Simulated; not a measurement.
# Ge4F: the cost of one run

Computed with an electronic-structure code (DFT PBE+D3(BJ), scalar-relativistic, plane waves, PAW, unless a step's input says otherwise).

3 further runs of the same task are left out: 3 set aside as unsound or not needed.

**1. Starting point**

It takes space group Fd-3m (No. 227, cubic). The conventional cell has a = 5.700 Å, b = 5.700 Å, c = 5.700 Å, α = 90.00°, β = 90.00°, γ = 90.00°. Ge (site symmetry -43m) is surrounded by 4 Ge at 2.47 Å.

Structure file:

```xyz
2
Lattice="0.0000 2.8499 2.8499 2.8499 0.0000 2.8499 2.8499 2.8499 0.0000" Properties=species:S:1:pos:R:3 pbc="T T T"
Ge    2.8499    2.8499    2.8499
Ge    4.2748    4.2748    4.2748
```

It is the result of an earlier relaxation at this level (volume 23.15 Å³/atom; gap on the mesh: none (metal)).

**2. Setting up the map**

Atoms count from 1 in the order of the input.

F is moved over the surface cell at a fixed height above a rigid substrate; the origin of the map has the adsorbate above Ge4; the height is held at 3.40 Å.

- position of F5 along the first surface vector, from above Ge4: 8 values from 0.000 to 0.875, periodic
- position of F5 along the second surface vector, from above Ge4: 8 values from 0.000 to 0.875, periodic

Nothing else is relaxed. Points are written as (first, second).

The two vectors of the plane (Å): (4.030, 0.000, 0.000); (0.000, 4.030, 0.000).

**3. Grid point (0/8, 0/8) of the map's two axes**

A dipole layer in the vacuum cancels the field that periodic copies would set up if the slab's two faces differ.

Input file input.yaml:

```yaml
crystal:
  lattice:
    - [4.0303587917, 0.0, 0.0]
    - [0.0, 4.0303587917, 0.0]
    - [0.0, 0.0, 21.7416627734]
  atoms:
    - { symbol: Ge, position: [0.0, 0.5, 0.1839785688] }
    - { symbol: Ge, position: [0.0, 0.0, 0.2495184969] }
    - { symbol: Ge, position: [0.5, 0.0, 0.3181867399] }
    - { symbol: Ge, position: [0.5, 0.5, 0.3836717946] }
    - { symbol: F, position: [0.5, 0.5, 0.540053578] }
basis:
  ecutwfc: 420
kpoints:
  mp_grid: { grid: [7, 7, 1] }
hamiltonian:
  xc: pbe
  pseudopotentials: { kind: paw, paw: { folder: soft_1 } }
  dispersion: d3bj
scf:
  occupations: { method: gaussian, width: 0.1 }
output:
  forces: true
  eigenvalues: true
efield:
  axis: 3
  dipole_correction: true
  ramp_width: 0.04
```

Run with:

```bash
dft run input.yaml --threads 1 --pin off --max-ram 3072MiB --backend cpu --events-out ev --progress --plain --runs-dir out
```

**Question.** How long does this run take on 1 thread of Intel Xeon Platinum 8559C (Emerald Rapids), shared host, and how much memory does it need?

About 13 s, with a peak of 0.55 GiB.
